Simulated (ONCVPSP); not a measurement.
# Ac: variants of one ONCV potential

Aim: generate and test one potential in full, then change one design choice at a time and see what happens to hardness, ghosts and transferability.

Program: ONCVPSP 4.0.1. Reference atom: LDA (Perdew-Wang 92), scalar-relativistic, spherical and spin-unpolarised. All values are calculated.

2 further runs of the same task are left out: 2 that didn't finish.

## (1) Settings

The settings as typed:

```
element                 : actinium (Ac, Z = 89)
type                    : optimised norm-conserving Vanderbilt (ONCV)
frozen core             : [Xe] 4f14 5d10
valence charge          : 11
reference configuration : 6s2 6p6 6d1 7s1 (charge +1)
partial waves           : 6s+7s: rc 2.30 bohr, ncon 5, nbas 8, qcut 4.5 1/bohr, 2 projectors; 6p: rc 2.45 bohr, ncon 4, nbas 8, qcut 5.1 1/bohr, 2 projectors, debl 2.2 Ha; 6d: rc 4.00 bohr, ncon 4, nbas 9, qcut 3.5 1/bohr, 2 projectors, debl 0.9 Ha; f scattering state at 0.1 Ha: rc 3.40 bohr, ncon 3, nbas 7, qcut 2.9 1/bohr, 3 projectors, debl 2.9 Ha
local potential         : polynomial inside 1.45 bohr (lpopt 4, dvloc0 0 Ha)
core correction         : Teter function fitted to the true core (icmod 2), fcfact 0.25
```

The outer shells as boxes (Hund's rule for the drawing; the calculation is spin-unpolarised):

```
[Xe] core
4f [↑↓][↑↓][↑↓][↑↓][↑↓][↑↓][↑↓]
5d [↑↓][↑↓][↑↓][↑↓][↑↓]
6s [↑↓]
6p [↑↓][↑↓][↑↓]
6d [↑ ][  ][  ][  ][  ]
7s [↑ ]
```

An earlier all-electron run gives the scale for the radii.

All-electron outer shells of the reference configuration (LDA (PZ), scalar-relativistic, ld1.x):

```json
{"shell": "6s", "level (eV)": "-46.67", "outermost node (bohr)": "0.83", "outermost maximum (bohr)": "1.45"}
{"shell": "6p", "level (eV)": "-26.05", "outermost node (bohr)": "0.95", "outermost maximum (bohr)": "1.75"}
{"shell": "7s", "level (eV)": "-8.93", "outermost node (bohr)": "1.89", "outermost maximum (bohr)": "3.57"}
{"shell": "6d", "level (eV)": "-7.64", "outermost node (bohr)": "1.17", "outermost maximum (bohr)": "2.58"}
{"shell": "5f", "level (eV)": "-5.81", "outermost node (bohr)": "0.47", "outermost maximum (bohr)": "1.25"}
{"shell": "7p", "level (eV)": "-5.29", "outermost node (bohr)": "2.36", "outermost maximum (bohr)": "4.65"}
```

## (2) The first potential

Ac.dat reads:

```
# ATOM AND REFERENCE CONFIGURATION
# atsym  z   nc   nv     iexc    psfile
  Ac 89.00   13    4  -001012      upf
#
#   n    l    f
    1    0    2.00
    2    0    2.00
    2    1    6.00
    3    0    2.00
    3    1    6.00
    3    2   10.00
    4    0    2.00
    4    1    6.00
    4    2   10.00
    4    3   14.00
    5    0    2.00
    5    1    6.00
    5    2   10.00
    6    0    2.00
    6    1    6.00
    6    2    1.00
    7    0    1.00
#
# PSEUDOPOTENTIAL AND OPTIMIZATION
# lmax
    3
#
#   l,   rc,      ep,       ncon, nbas, qcut
    0    2.30    0.00    5    8    4.50
    1    2.45    0.00    4    8    5.10
    2    4.00    0.00    4    9    3.50
    3    3.40    0.10    3    7    2.90
#
# LOCAL POTENTIAL
# lloc, lpopt,  rc(5),   dvloc0
    4    4    1.45    0.00
#
# VANDERBILT-KLEINMAN-BYLANDER PROJECTORs
# l, nproj, debl
    0    2    0.90
    1    2    2.20
    2    2    0.90
    3    3    2.90
#
# MODEL CORE CHARGE
# icmod, fcfact, rcfact
    2    0.25    0.90
#
# LOG DERIVATIVE ANALYSIS
# epsh1, epsh2, depsh
   -3.00    5.00    0.02
#
# OUTPUT GRID
# rlmax, drl
    6.00    0.01
#
# TEST CONFIGURATIONS
# ncnf
    4
# nvcnf
#   n    l    f
    4
    6    0    2.00
    6    1    6.00
    6    2    1.00
    7    0    2.00
#
    4
    6    0    2.00
    6    1    6.00
    6    2    1.00
    7    0    0.00
#
    4
    6    0    2.00
    6    1    6.00
    6    2    0.00
    7    0    0.00
#
    4
    6    0    2.00
    6    1    6.00
    6    2    1.00
    7    0    1.50
#
```

The run is started by

```sh
$ oncvpsp.x < Ac.dat > Ac.out
```

What the program wrote to Ac.out (without the consistency checks and plot data):

```text
ONCVPSP  (Optimized Norm-Conservinng Vanderbilt PSeudopotential)
scalar-relativistic version 4.0.1

#   n    l    f        energy (Ha)
    1    0    2.00    -3.9340126E+03
    2    0    2.00    -7.2647000E+02
    2    1    6.00    -6.1003778E+02
    3    0    2.00    -1.8130759E+02
    3    1    6.00    -1.4872117E+02
    3    2   10.00    -1.1903260E+02
    4    0    2.00    -4.5180391E+01
    4    1    6.00    -3.4525294E+01
    4    2   10.00    -2.3331803E+01
    4    3   14.00    -1.1280370E+01
    5    0    2.00    -9.8769075E+00
    5    1    6.00    -6.6514405E+00
    5    2   10.00    -3.1627474E+00
    6    0    2.00    -1.7153321E+00
    6    1    6.00    -9.5741846E-01
    6    2    1.00    -2.8070114E-01
    7    0    1.00    -3.2789925E-01

Reference configufation results
  iterations    24
  all-electron total energy (Ha)   -2.56905744D+04

Begin loop to  construct optimized pseudo wave functions
and semi-local pseudopoentials for all angular momenta

Calculating optimized projector #   1

 for l=   0

    Fraction of norm inside rc  0.910792
    Optimizing pswf for qcut=   4.49 a_B^-1,  ecut=  10.10 Ha
    Residual kinetic energy error=  9.84D-04 Ha

    Energy error per electron        Cutoff
         Ha          eV             Ha
         0.01000     0.27211        7.65
         0.00100     0.02721       10.08
         0.00010     0.00272       28.14
         0.00001     0.00027       33.25

Calculating optimized projector #   2

 for l=   0

    Fraction of norm inside rc  0.072051
    Optimizing pswf for qcut=   4.49 a_B^-1,  ecut=  10.10 Ha
    Residual kinetic energy error=  4.19D-04 Ha

    Energy error per electron        Cutoff
         Ha          eV             Ha
         0.01000     0.27211        6.55
         0.00100     0.02721        9.16
         0.00010     0.00272       16.26
         0.00001     0.00027       31.41

   Wellstate for l =  1  n =  8
     eigenvalue =   1.2426
     asymptotic potential =   1.7426
     half-point radius =  4.2871

Calculating optimized projector #   1

 for l=   1

    Fraction of norm inside rc  0.791220
    Optimizing pswf for qcut=   5.10 a_B^-1,  ecut=  13.03 Ha
    Residual kinetic energy error=  8.42D-06 Ha

    Energy error per electron        Cutoff
         Ha          eV             Ha
         0.01000     0.27211        6.17
         0.00100     0.02721        9.16
         0.00010     0.00272       11.09
         0.00001     0.00027       13.60

Calculating optimized projector #   2

 for l=   1

    Fraction of norm inside rc  0.131428
    Optimizing pswf for qcut=   5.10 a_B^-1,  ecut=  13.03 Ha
    Residual kinetic energy error=  9.05D-05 Ha

    Energy error per electron        Cutoff
         Ha          eV             Ha
         0.01000     0.27211        7.24
         0.00100     0.02721       10.52
         0.00010     0.00272       13.41
         0.00001     0.00027       32.40

   Wellstate for l =  2  n =  8
     eigenvalue =   0.6193
     asymptotic potential =   1.1193
     half-point radius =  7.0013

Calculating optimized projector #   1

 for l=   2

    Fraction of norm inside rc  0.777858
    Optimizing pswf for qcut=   3.50 a_B^-1,  ecut=   6.13 Ha
    Residual kinetic energy error=  5.13D-07 Ha

    Energy error per electron        Cutoff
         Ha          eV             Ha
         0.01000     0.27211        2.70
         0.00100     0.02721        3.74
         0.00010     0.00272        4.65
         0.00001     0.00027        5.27

Calculating optimized projector #   2

 for l=   2

    Fraction of norm inside rc  0.283174
    Optimizing pswf for qcut=   3.50 a_B^-1,  ecut=   6.13 Ha
    Residual kinetic energy error=  2.07D-06 Ha

    Energy error per electron        Cutoff
         Ha          eV             Ha
         0.01000     0.27211        3.32
         0.00100     0.02721        4.46
         0.00010     0.00272        5.07
         0.00001     0.00027        5.69

WARNING wellstate: localized bound state found for n= 5 l= 3
WARNING this state with energy -0.21364583
WARNING will be used for the first projector

   Wellstate for l =  3  n =  9
     eigenvalue =   2.6864
     asymptotic potential =   3.1864
     half-point radius =  5.7270

   Wellstate for l =  3  n = 11
     eigenvalue =   5.5864
     asymptotic potential =   6.0864
     half-point radius =  5.5534

Calculating optimized projector #   1

 for l=   3

    Fraction of norm inside rc  0.911107
    Optimizing pswf for qcut=   2.90 a_B^-1,  ecut=   4.20 Ha
    Residual kinetic energy error=  7.80D-02 Ha

    Energy error per electron        Cutoff
         Ha          eV             Ha
         0.01000     0.27211       15.97
         0.00100     0.02721       27.06
         0.00010     0.00272       58.34

Calculating optimized projector #   2

 for l=   3

    Fraction of norm inside rc  0.213585
    Optimizing pswf for qcut=   2.90 a_B^-1,  ecut=   4.20 Ha
    Residual kinetic energy error=  1.45D-01 Ha

    Energy error per electron        Cutoff
         Ha          eV             Ha
         0.01000     0.27211       22.52
         0.00100     0.02721       37.50
         0.00010     0.00272       79.82

Calculating optimized projector #   3

 for l=   3

    Fraction of norm inside rc  0.154658
    Optimizing pswf for qcut=   2.90 a_B^-1,  ecut=   4.20 Ha
    Residual kinetic energy error=  1.41D+00 Ha

    Energy error per electron        Cutoff
         Ha          eV             Ha
         0.01000     0.27211       24.11
         0.00100     0.02721       40.97
         0.00010     0.00272       83.18

Construct Vanderbilt / Kleinmman-Bylander projectors

B matrix Hermiticity error, ll=   0
   1   2    1.3232E-04

  Orthonormal projector coefficients  8.1996E+00  1.2829E+00

B matrix Hermiticity error, ll=   1
   1   2   -2.1200E-04

  Orthonormal projector coefficients  6.3037E+00  9.2758E-01

B matrix Hermiticity error, ll=   2
   1   2   -4.0699E-05

  Orthonormal projector coefficients  3.4608E+00  3.3922E-01

B matrix Hermiticity error, ll=   3
   1   2   -2.1636E-04
   1   3   -3.9490E-04
   2   3   -1.4790E-04

  Orthonormal projector coefficients  4.7608E+00  3.5146E+00 -1.1386E+00

Model core correction analysis
  based on d2Exc/dn_idn_j

d2excae - all-electron derivatives

   -2.100224D-02   -1.744563D-02   -6.222070D-03   -2.388535D-03
   -1.744559D-02   -1.884986D-02   -1.105382D-02   -4.984108D-03
   -6.221954D-03   -1.105330D-02   -1.850139D-02   -1.879735D-02
   -2.388394D-03   -4.982869D-03   -1.878638D-02   -2.672085D-02

d2excps - pseudofunction derivatives with no core correction

   -3.528344D-02   -2.541965D-02   -8.209049D-03   -4.076524D-03
   -2.542086D-02   -2.327602D-02   -1.228704D-02   -5.874127D-03
   -8.209264D-03   -1.228661D-02   -1.888652D-02   -1.900580D-02
   -4.076796D-03   -5.872942D-03   -1.899485D-02   -2.694943D-02

rms 2nd derivative error    4.803935E-03

amplitude prefactor, scale prefactor
   10.0909    1.1645

d2excps - pseudofunction derivatives with core correction

   -2.277729D-02   -1.873572D-02   -7.076400D-03   -2.622754D-03
   -1.873570D-02   -1.940933D-02   -1.154074D-02   -5.172932D-03
   -7.076315D-03   -1.154021D-02   -1.870919D-02   -1.890409D-02
   -2.622619D-03   -5.171698D-03   -1.889314D-02   -2.675446D-02

rms 2nd derivative error    7.489430E-04

Pseudoatom total energy  -29.733610

Diagnostic tests using Vanderbilt-Kleinman-Bylander pseudopotentials
  1 or more projectors used as specified by nproj input data

   l    rcore       rmatch      e in        delta e   norm test  slope test

   0   2.3110872   2.3812568  -1.7153321  -0.0000006   1.0001135   1.0001127
   0   2.3110872   2.3812568  -0.3278992   0.0000022   1.0000355   1.0000328

   1   2.4535569   2.5280522  -0.9574185  -0.0000017   1.0000672   1.0000745
   1   2.4535569   2.5280522   1.2425815   0.0000266   1.0002390   1.0002390

   2   4.0071035   4.1287678  -0.2807011  -0.0000001   1.0000219   1.0000250
   2   4.0071035   4.1287678   0.6192989   0.0000046   1.0000767   1.0000767

   3   3.4094559   3.5129744  -0.2136458  -0.0002983   0.9981408   0.9969604
run_diag: lschvkbbe ERROR   2   6   3  60  2.68635417E+00  3.00498958E+00
   3   3.4094559   3.5129744   2.6863542   0.3186354   0.0502525   0.0177482
run_diag: lschvkbbe ERROR   3   7   3  60  5.58635417E+00  6.19498959E+00
   3   3.4094559   3.5129744   5.5863542   0.6086354   2.1593803   0.2529677

 Testing for bound ghosts
   n   l    E NL Schr. Eq   E Basis Diag.   E Cutoff

   1   0       -1.715333       -1.715332     49.45
   2   0       -0.327897       -0.310014     49.45

   2   1       -0.957420       -0.957412     50.38

   3   2       -0.280701       -0.280686     27.64

   4   3       -0.213944       -0.213064     33.50

 Testing for highly-localized positive-energy ghosts
       l    <radius>/rc     E Basis Diag.   E Cutoff

       0        0.205704        0.824855     49.45  WARNING - GHOST(+)

       1        0.663691        3.868020     50.38  WARNING - GHOST(+)

Test configuration 0

   n   l     f        eae           eps        diff
   1   0  2.0000-3934.01256516
   2   0  2.0000 -726.46999675
   2   1  6.0000 -610.03777545
   3   0  2.0000 -181.30758877
   3   1  6.0000 -148.72116692
   3   2 10.0000 -119.03259605
   4   0  2.0000  -45.18039089
   4   1  6.0000  -34.52529446
   4   2 10.0000  -23.33180333
   4   3 14.0000  -11.28036998
   5   0  2.0000   -9.87690752
   5   1  6.0000   -6.65144054
   5   2 10.0000   -3.16274739
   6   0  2.0000   -1.71533214   -1.71533273   -5.81D-07
   6   1  6.0000   -0.95741846   -0.95742012   -1.66D-06
   6   2  1.0000   -0.28070114   -0.28070129   -1.50D-07
   7   0  1.0000   -0.32789925   -0.32789706    2.19D-06

    Total energies and differences
      AE_ref= -2.56905744D+04  AE_tst= -2.56905744D+04  dif=  0.00D+00
      PS_ref= -2.97336101D+01  PS_tst= -2.97336101D+01  dif=  2.13D-14
      PSP excitation error= -2.13D-14

Test configuration 1

   n   l     f        eae           eps        diff
   1   0  2.0000-3933.79509404
   2   0  2.0000 -726.25305520
   2   1  6.0000 -609.82083695
   3   0  2.0000 -181.09062172
   3   1  6.0000 -148.50420240
   3   2 10.0000 -118.81566312
   4   0  2.0000  -44.96345944
   4   1  6.0000  -34.30837850
   4   2 10.0000  -23.11490863
   4   3 14.0000  -11.06347787
   5   0  2.0000   -9.66032507
   5   1  6.0000   -6.43498270
   5   2 10.0000   -2.94657981
   6   0  2.0000   -1.50046330   -1.50012076    3.43D-04
   6   1  6.0000   -0.74421212   -0.74411522    9.69D-05
   6   2  1.0000   -0.08721579   -0.08728093   -6.51D-05
   7   0  2.0000   -0.15014197   -0.15010982    3.21D-05

    Total energies and differences
      AE_ref= -2.56905744D+04  AE_tst= -2.56908115D+04  dif= -2.37D-01
      PS_ref= -2.97336101D+01  PS_tst= -2.99708127D+01  dif= -2.37D-01
      PSP excitation error=  4.33D-05

Test configuration 2

   n   l     f        eae           eps        diff
   1   0  2.0000-3934.26520788
   2   0  2.0000 -726.72191275
   2   1  6.0000 -610.28968209
   3   0  2.0000 -181.55947982
   3   1  6.0000 -148.97305143
   3   2 10.0000 -119.28444915
   4   0  2.0000  -45.43215113
   4   1  6.0000  -34.77702066
   4   2 10.0000  -23.58349255
   4   3 14.0000  -11.53205035
   5   0  2.0000  -10.12794057
   5   1  6.0000   -6.90222054
   5   2 10.0000   -3.41297542
   6   0  2.0000   -1.96280337   -1.96329566   -4.92D-04
   6   1  6.0000   -1.20125093   -1.20140605   -1.55D-04
   6   2  1.0000   -0.49815289   -0.49803067    1.22D-04

    Total energies and differences
      AE_ref= -2.56905744D+04  AE_tst= -2.56901510D+04  dif=  4.23D-01
      PS_ref= -2.97336101D+01  PS_tst= -2.93100677D+01  dif=  4.24D-01
      PSP excitation error= -1.40D-04

Test configuration 3

   n   l     f        eae           eps        diff
   1   0  2.0000-3934.61151503
   2   0  2.0000 -727.07008591
   2   1  6.0000 -610.63778724
   3   0  2.0000 -181.90684378
   3   1  6.0000 -149.32038350
   3   2 10.0000 -119.63204185
   4   0  2.0000  -45.77861515
   4   1  6.0000  -35.12337494
   4   2 10.0000  -23.92981939
   4   3 14.0000  -11.87831858
   5   0  2.0000  -10.47240623
   5   1  6.0000   -7.24602830
   5   2 10.0000   -3.75565722
   6   0  2.0000   -2.29713734   -2.29613442    1.00D-03
   6   1  6.0000   -1.52363156   -1.52307323    5.58D-04

    Total energies and differences
      AE_ref= -2.56905744D+04  AE_tst= -2.56895168D+04  dif=  1.06D+00
      PS_ref= -2.97336101D+01  PS_tst= -2.86760904D+01  dif=  1.06D+00
      PSP excitation error=  9.70D-05

Test configuration 4

   n   l     f        eae           eps        diff
   1   0  2.0000-3933.89877054
   2   0  2.0000 -726.35648659
   2   1  6.0000 -609.92426762
   3   0  2.0000 -181.19407260
   3   1  6.0000 -148.60765251
   3   2 10.0000 -118.91909705
   4   0  2.0000  -45.06690436
   4   1  6.0000  -34.41181790
   4   2 10.0000  -23.21833920
   4   3 14.0000  -11.16690792
   5   0  2.0000   -9.76364063
   5   1  6.0000   -6.53825137
   5   2 10.0000   -3.04973477
   6   0  2.0000   -1.60314381   -1.60295928    1.85D-04
   6   1  6.0000   -0.84629344   -0.84624143    5.20D-05
   6   2  1.0000   -0.18021302   -0.18025210   -3.91D-05
   7   0  1.5000   -0.23632684   -0.23630473    2.21D-05

    Total energies and differences
      AE_ref= -2.56905744D+04  AE_tst= -2.56907152D+04  dif= -1.41D-01
      PS_ref= -2.97336101D+01  PS_tst= -2.98744685D+01  dif= -1.41D-01
      PSP excitation error=  3.01D-05
```

It took 5 s on 1 thread of Intel Xeon 6975P-C, shared host.

The projector energies used in the f channel were -0.214, 2.686, 5.586 Ha; the program set a typed value aside.

Partial waves on a coarse radial grid (AE all-electron, PS pseudo):

```csv
r (bohr),6p AE,6p PS
0.200,0.1076,0.0154
0.400,0.0381,0.0643
0.600,-0.4313,0.1517
0.800,-0.2970,0.2781
1.000,0.1039,0.4317
1.200,0.4729,0.5886
1.400,0.7122,0.7197
1.600,0.8243,0.8021
1.800,0.8423,0.8256
2.000,0.8005,0.7947
2.200,0.7261,0.7254
2.400,0.6379,0.6379
2.600,0.5477,0.5476
2.800,0.4622,0.4622
3.000,0.3850,0.3850
3.200,0.3175,0.3175
3.400,0.2597,0.2596
3.600,0.2109,0.2109
3.800,0.1704,0.1704
4.000,0.1370,0.1370
4.200,0.1097,0.1097
4.400,0.0876,0.0875
4.600,0.0696,0.0696
4.800,0.0552,0.0552
5.000,0.0437,0.0437
5.200,0.0345,0.0345
```

Densities times 4π (e/bohr³); a dash where the program caps the true core:

```csv
r (bohr),pseudo valence,true core,model core
0.200,0.08793,–,24.62
0.600,0.7808,–,16.71
1.000,2.057,20.25,7.465
1.400,2.536,2.537,2.023
1.800,1.752,0.2825,0.272
2.200,0.861,0.03139,0.0086
2.600,0.3825,0.003538,0.0004113
3.000,0.1791,0.0004052,0.0001488
3.400,0.09262,4.707e-05,1.354e-05
3.800,0.05237,5.523e-06,1.057e-05
4.200,0.03117,6.141e-07,1.058e-06
4.600,0.01889,1e-07,1.387e-06
5.000,0.01143,0,0
```

## (3) The configuration tests of the same run

The tests as a table, with energies relative to 6s2 6p6 6d1 7s1.

```tsv
valence configuration	charge	ΔE all-electron (eV)	error AE − PS (meV)
6s2 6p6 6d1 7s2	0	-6.453	+1.2
6s2 6p6 6d1 7s0	+2	11.521	-3.8
6s2 6p6 6d0 7s0	+3	28.779	+2.6
6s2 6p6 6d1 7s1.5	+0.5	-3.832	+0.8
```

## (4) Does it scatter like the atom?

Taken from the files of the generation run. The phase is arctan(r·R′/R) of the radial function R, unwrapped, with energies in Ha. A pole is an energy at which the radial function vanishes at the test radius. The pseudo phase is shifted by a multiple of π to meet the all-electron one at the reference energy. Levels narrower than the energy grid can be missing from the poles. 

```tsv
channel	radius (bohr)	reference (Ha)	poles AE	poles PS	window around the reference with phases within 0.05 rad (Ha)	largest difference near zero (rad)
s	2.34	-0.33	-1.34, 3.96	-1.34, 0.83, 3.96	below 0.7	0.002
p	2.48	-0.96	-0.38, 4.42	-0.39, 3.58, 4.97	below 3.5	0.000
d	4.06	-0.28	-0.12, 1.38, 3.73	-0.12, 1.38, 3.12, 4.50	below 2.1	0.000
f	3.45	-0.21	-0.15, 1.33, 3.85	-0.09, 3.53	-0.2 to -0.2	1.285
```

Phases (rad) along the scan:

```csv
E (Ha),f AE,f PS,p AE,p PS
-2.98,1.435,1.463,1.306,1.306
-2.54,1.421,1.457,1.251,1.250
-2.10,1.403,1.448,1.141,1.141
-1.66,1.378,1.437,0.812,0.811
-1.22,1.336,1.421,-0.667,-0.667
-0.78,1.248,1.388,-1.395,-1.395
-0.34,0.607,1.097,-1.584,-1.584
0.10,-2.073,-1.658,-1.698,-1.698
0.54,-4.132,-1.721,-1.821,-1.822
0.98,-4.596,-1.770,-2.056,-2.057
1.42,-4.736,-1.846,-2.881,-2.881
1.86,-4.881,-2.044,-4.086,-4.090
2.30,-5.782,-3.345,-4.418,-4.425
2.74,-7.603,-4.464,-4.543,-4.553
3.18,-7.763,-4.646,-4.610,-4.630
3.62,-7.828,-4.725,-4.654,-4.727
4.06,-7.876,-4.784,-4.689,-7.733
4.50,-7.932,-4.853,-4.718,-7.816
4.94,-8.049,-5.003,-4.746,-7.852
```

## (5) Convergence and ghost test

From the same output: the cutoffs (Ha) at which the residual kinetic energy of the hardest occupied pseudo-wave falls to 1 and 0.1 mHa per electron are 10 Ha and 28 Ha.

The program's own ghost test: no bound ghost flagged; GHOST(+) flagged for s at 22.4 eV, p at 105.3 eV.

Cutoff (Ha) at which the first wave of each channel reaches a given error (Ha per electron):

```csv
error,s,p,d,f
1.0e-02,7.7,6.2,2.7,16.0
3.2e-03,8.8,8.0,3.3,19.9
1.0e-03,10.1,9.2,3.7,27.1
3.2e-04,21.7,10.3,4.2,39.5
1.0e-04,28.1,11.1,4.6,58.3
3.2e-05,30.9,11.9,5.0,85.6
```

[end of part 1 of 3]
